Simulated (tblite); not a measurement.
# One shape, several levels: C2H6BNO (SMILES CCBN=O)

Aim: a comparison of 4 runs (GFN2-xTB, GFN1-xTB, IPEA1-xTB) of C2H6BNO. 

Program for the calculation: tblite 0.8.0.

5 further runs of the same task are left out: 2 that didn't finish, 3 set aside as unsound or not needed.

## 1. The molecule

The species is C2H6BNO (11 atoms), meant as a singlet with charge 0. SMILES: `CCBN=O`. The coordinates come from a GFN2-xTB relaxation. This is one conformer, not always the lowest.

Bond lengths: C1–C2 1.524 Å, C2–B3 1.628 Å, B3–N4 1.296 Å, N4–O5 1.197 Å, C1–H6 1.090 Å, C1–H7 1.088 Å, C1–H8 1.088 Å, C2–H9 1.090 Å, C2–H10 1.089 Å, B3–H11 1.162 Å. Some angles: C1–C2–B3 111.0°, C2–B3–N4 115.9°, B3–N4–O5 174.5°, C1–C2–H9 109.9°, C1–C2–H10 109.4°, B3–C2–H9 107.6°, B3–C2–H10 111.1°, C2–C1–H6 110.1°, C2–C1–H7 111.0°, C2–C1–H8 110.8°.

## 2. A calculation of the kind “dissociation” at GFN2-xTB (run 1)

Contents of geom.xyz:

```xyz
11
start geometry
C     -0.779830    -0.278600     1.177830
C      0.369930     0.384620     0.429810
B      0.664480    -0.376140    -0.979370
N      0.373570     0.289570    -2.052910
O      0.081330     0.993830    -2.975510
H     -0.944520     0.223340     2.130950
H     -0.565180    -1.326640     1.374170
H     -1.700240    -0.220370     0.601250
H      1.279430     0.334440     1.028720
H      0.137350     1.435860     0.266510
H      1.083690    -1.459900    -1.001450
```

Contents of script.py:

```python
"""GFN2-xTB bond snapping energies"""
import json
import numpy as np
from tblite.interface import Calculator
from tblite.interface import symbols_to_numbers

symbols = list(map(str, np.loadtxt("geom.xyz", skiprows=2, usecols=0, dtype=str, ndmin=1)))
numbers = np.array(symbols_to_numbers(symbols))
positions = np.loadtxt("geom.xyz", skiprows=2, usecols=(1, 2, 3), ndmin=2) / 0.529177210903

def run(atoms, charge, uhf):
    calculator = Calculator("GFN2-xTB", numbers[atoms], positions[atoms], charge=charge, uhf=uhf)
    calculator.set("verbosity", 0)
    return calculator.singlepoint()

sp = run(list(range(len(numbers))), 0, 0)
a, b = [0, 1, 2, 5, 6, 7, 8, 9, 10], [3, 4]  # atoms on either side of the bond
channels = [[0, 1, 0, 1], [1, 0, -1, 0], [-1, 0, 1, 0]]  # charge and unpaired electrons of a, then of b
print(f"whole molecule: E = {sp.get('energy'):.8f} Eh")
print("fragment a:", " ".join(symbols[i] for i in a), "  fragment b:", " ".join(symbols[i] for i in b))
de = []
for qa, na, qb, nb in channels:
    ea, eb = run(a, qa, na).get("energy"), run(b, qb, nb).get("energy")
    de.append(float(ea + eb - sp.get("energy")))
    print(f"a({qa:+d}, {na}) + b({qb:+d}, {nb}): E(a) = {ea:.6f}, E(b) = {eb:.6f} Eh, snapping energy {de[-1] * 2625.4996:.3f} kJ/mol")
out = {k: np.asarray(sp.get(k)).tolist() for k in ("energy", "gradient", "charges", "dipole", "orbital-energies", "orbital-occupations")}
out.update(symbols=symbols, positions=(positions * 0.529177210903).tolist(), snap=de)
json.dump(out, open("results.json", "w"))
```

On the command line:

```sh
python script.py
```

The program printed:

```text
whole molecule: E = -15.48271988 Eh
fragment a: C C B H H H H H H   fragment b: N O
a(+0, 1) + b(+0, 1): E(a) = -8.451405, E(b) = -6.825347 Eh, snapping energy 540.768 kJ/mol
a(+1, 0) + b(-1, 0): E(a) = -8.007908, E(b) = -6.993985 Eh, snapping energy 1262.409 kJ/mol
a(-1, 0) + b(+1, 0): E(a) = -8.561396, E(b) = -6.249770 Eh, snapping energy 1763.166 kJ/mol
```

It took 0.4 s on 1 thread of Intel Xeon at 2.50GHz (Skylake/Cascade Lake), shared host; peak memory 0.069 GiB.

## 3. A calculation of the kind “dissociation” at GFN1-xTB (run 2)

Contents of calc.py:

```python
"""GFN1-xTB bond snapping energies"""
import json
import numpy as np
from tblite.interface import Calculator
from tblite.interface import symbols_to_numbers

geometry = """
C     -0.779830    -0.278600     1.177830
C      0.369930     0.384620     0.429810
B      0.664480    -0.376140    -0.979370
N      0.373570     0.289570    -2.052910
O      0.081330     0.993830    -2.975510
H     -0.944520     0.223340     2.130950
H     -0.565180    -1.326640     1.374170
H     -1.700240    -0.220370     0.601250
H      1.279430     0.334440     1.028720
H      0.137350     1.435860     0.266510
H      1.083690    -1.459900    -1.001450
"""
lines = [l.split() for l in geometry.strip().splitlines()]
symbols = [l[0] for l in lines]
numbers = np.array(symbols_to_numbers(symbols))
positions = np.array([l[1:4] for l in lines], float) / 0.5291772

def run(atoms, charge, uhf):
    calc = Calculator("GFN1-xTB", numbers[atoms], positions[atoms], charge=charge, uhf=uhf)
    calc.set("verbosity", 0)
    return calc.singlepoint()

res = run(list(range(len(numbers))), 0, 0)
a, b = [0, 1, 2, 5, 6, 7, 8, 9, 10], [3, 4]  # atoms on either side of the bond
channels = [[0, 1, 0, 1], [1, 0, -1, 0], [-1, 0, 1, 0]]  # charge and unpaired electrons of a, then of b
print(f"whole molecule: E = {res.get('energy'):.8f} Eh")
print("fragment a:", " ".join(symbols[i] for i in a), "  fragment b:", " ".join(symbols[i] for i in b))
de = []
for qa, na, qb, nb in channels:
    ea, eb = run(a, qa, na).get("energy"), run(b, qb, nb).get("energy")
    de.append(float(ea + eb - res.get("energy")))
    print(f"a({qa:+d}, {na}) + b({qb:+d}, {nb}): E(a) = {ea:.6f}, E(b) = {eb:.6f} Eh, snapping energy {de[-1] * 627.5095:.3f} kcal/mol")
out = {k: np.asarray(res.get(k)).tolist() for k in ("energy", "gradient", "charges", "dipole", "orbital-energies", "orbital-occupations")}
out.update(symbols=symbols, positions=(positions * 0.529177210903).tolist(), snap=de)
json.dump(out, open("results.json", "w"))
```

On the command line:

```sh
python calc.py
```

The program printed:

```text
whole molecule: E = -16.65976393 Eh
fragment a: C C B H H H H H H   fragment b: N O
a(+0, 1) + b(+0, 1): E(a) = -8.753312, E(b) = -7.731989 Eh, snapping energy 109.477 kcal/mol
a(+1, 0) + b(-1, 0): E(a) = -8.282802, E(b) = -7.912861 Eh, snapping energy 291.227 kcal/mol
a(-1, 0) + b(+1, 0): E(a) = -8.940780, E(b) = -7.112524 Eh, snapping energy 380.559 kcal/mol
```

Run time: 0.6 s. Hardware: 1 thread of Intel Xeon at 2.50GHz (Skylake/Cascade Lake), shared host; peak memory 0.068 GiB.

## 4. A calculation of the kind “dissociation” at GFN1-xTB (ddPCM ε = 80.2) (run 3)

Contents of molecule.xyz:

```xyz
11

C     -0.779830    -0.278600     1.177830
C      0.369930     0.384620     0.429810
B      0.664480    -0.376140    -0.979370
N      0.373570     0.289570    -2.052910
O      0.081330     0.993830    -2.975510
H     -0.944520     0.223340     2.130950
H     -0.565180    -1.326640     1.374170
H     -1.700240    -0.220370     0.601250
H      1.279430     0.334440     1.028720
H      0.137350     1.435860     0.266510
H      1.083690    -1.459900    -1.001450
```

Contents of calc.py:

```python
import json
import numpy as np
from tblite.interface import Calculator
from tblite.interface import symbols_to_numbers

symbols = list(map(str, np.loadtxt("molecule.xyz", skiprows=2, usecols=0, dtype=str, ndmin=1)))
numbers = np.array(symbols_to_numbers(symbols))
positions = np.loadtxt("molecule.xyz", skiprows=2, usecols=(1, 2, 3), ndmin=2) / 0.529177210903

def run(atoms, charge, uhf):
    xtb = Calculator("GFN1-xTB", numbers[atoms], positions[atoms], charge=charge, uhf=uhf)
    xtb.set("verbosity", 0)
    xtb.add("spin-polarization", 1.0)
    xtb.add("ddX-solvation", 80.2, "pcm")
    return xtb.singlepoint()

sp = run(list(range(len(numbers))), 0, 0)
a, b = [0, 1, 2, 3, 4, 5, 6, 7, 9, 10], [8]  # atoms on either side of the bond
channels = [[0, 1, 0, 1], [1, 0, -1, 0]]  # charge and unpaired electrons of a, then of b
print(f"whole molecule: E = {sp.get('energy'):.8f} Eh")
print("fragment a:", " ".join(symbols[i] for i in a), "  fragment b:", " ".join(symbols[i] for i in b))
de = []
for qa, na, qb, nb in channels:
    ea, eb = run(a, qa, na).get("energy"), run(b, qb, nb).get("energy")
    de.append(float(ea + eb - sp.get("energy")))
    print(f"a({qa:+d}, {na}) + b({qb:+d}, {nb}): E(a) = {ea:.6f}, E(b) = {eb:.6f} Eh, snapping energy {de[-1] * 627.5095:.3f} kcal/mol")
out = {k: np.asarray(sp.get(k)).tolist() for k in ("energy", "gradient", "charges", "dipole", "orbital-energies", "orbital-occupations")}
out.update(symbols=symbols, positions=(positions * 0.529177210903).tolist(), snap=de)
json.dump(out, open("results.json", "w"))
```

On the command line:

```sh
python calc.py
```

The program printed:

```text
whole molecule: E = -16.66537112 Eh
fragment a: C C B N O H H H H H   fragment b: H
a(+0, 1) + b(+0, 1): E(a) = -16.048582, E(b) = -0.437242 Eh, snapping energy 112.668 kcal/mol
a(+1, 0) + b(-1, 0): E(a) = -15.628741, E(b) = -0.768801 Eh, snapping energy 168.065 kcal/mol
```

Run time: 5.7 s. Hardware: 1 thread of Intel Xeon at 2.50GHz (Skylake/Cascade Lake), shared host; peak memory 0.069 GiB.

## 5. A calculation of the kind “dissociation” at IPEA1-xTB (run 4)

Contents of run.py:

```python
import json
import numpy as np
from tblite.interface import Calculator

symbols = ["C", "C", "B", "N", "O", "H", "H", "H", "H", "H", "H"]
numbers = np.array([6, 6, 5, 7, 8, 1, 1, 1, 1, 1, 1])
positions = np.array([  # bohr
    [-1.473665, -0.526478, 2.225776],
    [0.699066, 0.726826, 0.812223],
    [1.255685, -0.710802, -1.850741],
    [0.705945, 0.547208, -3.879438],
    [0.153691, 1.878067, -5.622899],
    [-1.784884, 0.422051, 4.026912],
    [-1.068035, -2.506986, 2.596805],
    [-3.212988, -0.416439, 1.136198],
    [2.417772, 0.632000, 1.943999],
    [0.259554, 2.713382, 0.503631],
    [2.047877, -2.758811, -1.892466],
])

def run(atoms, charge, uhf):
    calc = Calculator("IPEA1-xTB", numbers[atoms], positions[atoms], charge=charge, uhf=uhf)
    calc.set("verbosity", 0)
    calc.add("spin-polarization", 1.0)
    return calc.singlepoint()

wfn = run(list(range(len(numbers))), 0, 0)
a, b = [0, 1, 2, 3, 4, 5, 6, 7, 8, 10], [9]  # atoms on either side of the bond
channels = [[0, 1, 0, 1], [1, 0, -1, 0]]  # charge and unpaired electrons of a, then of b
print(f"whole molecule: E = {wfn.get('energy'):.8f} Eh")
print("fragment a:", " ".join(symbols[i] for i in a), "  fragment b:", " ".join(symbols[i] for i in b))
de = []
for qa, na, qb, nb in channels:
    ea, eb = run(a, qa, na).get("energy"), run(b, qb, nb).get("energy")
    de.append(float(ea + eb - wfn.get("energy")))
    print(f"a({qa:+d}, {na}) + b({qb:+d}, {nb}): E(a) = {ea:.6f}, E(b) = {eb:.6f} Eh, snapping energy {de[-1] * 27.211386:.3f} eV")
out = {k: np.asarray(wfn.get(k)).tolist() for k in ("energy", "gradient", "charges", "dipole", "orbital-energies", "orbital-occupations")}
out.update(symbols=symbols, positions=(positions * 0.529177210903).tolist(), snap=de)
json.dump(out, open("results.json", "w"))
```

On the command line:

```sh
python run.py
```

The program printed:

```text
whole molecule: E = -18.24811329 Eh
fragment a: C C B N O H H H H H   fragment b: H
a(+0, 1) + b(+0, 1): E(a) = -17.568939, E(b) = -0.422487 Eh, snapping energy 6.985 eV
a(+1, 0) + b(-1, 0): E(a) = -17.064759, E(b) = -0.620929 Eh, snapping energy 15.304 eV
```

Run time: 0.51 s. Hardware: 1 thread of Intel Xeon at 2.50GHz (Skylake/Cascade Lake), shared host; peak memory 0.069 GiB.

## 6. All runs side by side

```
run                      level  spin polarization  dielectric constant  energy (Eh)  dipole moment (D)  HOMO energy (eV)  LUMO energy (eV)  wall time
  1                   GFN2-xTB                  –                    –   -15.482720               2.58             -9.87             -8.70      0.4 s
  2                   GFN1-xTB                  –                    –   -16.659764               2.94            -11.24             -9.69      0.6 s
  3  GFN1-xTB (ddPCM ε = 80.2)                  1                 80.2   -16.665371               3.85            -11.21             -9.64      5.7 s
  4                  IPEA1-xTB                  1                    –   -18.248113               2.37            -11.71             -9.59     0.51 s
```

## 7. Summary of results

| quantity | value |
| --- | --- |
| run 4: total energy | -18.24811 Eh |
| run 4: dipole moment | 2.37 D |
| run 4: HOMO energy | -11.71 eV |
| run 4: LUMO energy | -9.59 eV |
| run 4: HOMO–LUMO gap | 2.11 eV |
| run 4: largest force on an atom | 3.102 eV/Å |

In words: The dipole moment (its size) runs from 2.37 D (IPEA1-xTB) to 3.85 D (GFN1-xTB). The two ends differ in method and solvent. The HOMO–LUMO gap runs from 1.17 eV (GFN2-xTB) to 2.11 eV (IPEA1-xTB). Force-field and semi-empirical energies have zeros of their own, so their totals don't compare. All runs together took 7.2 s, the longest 5.7 s.
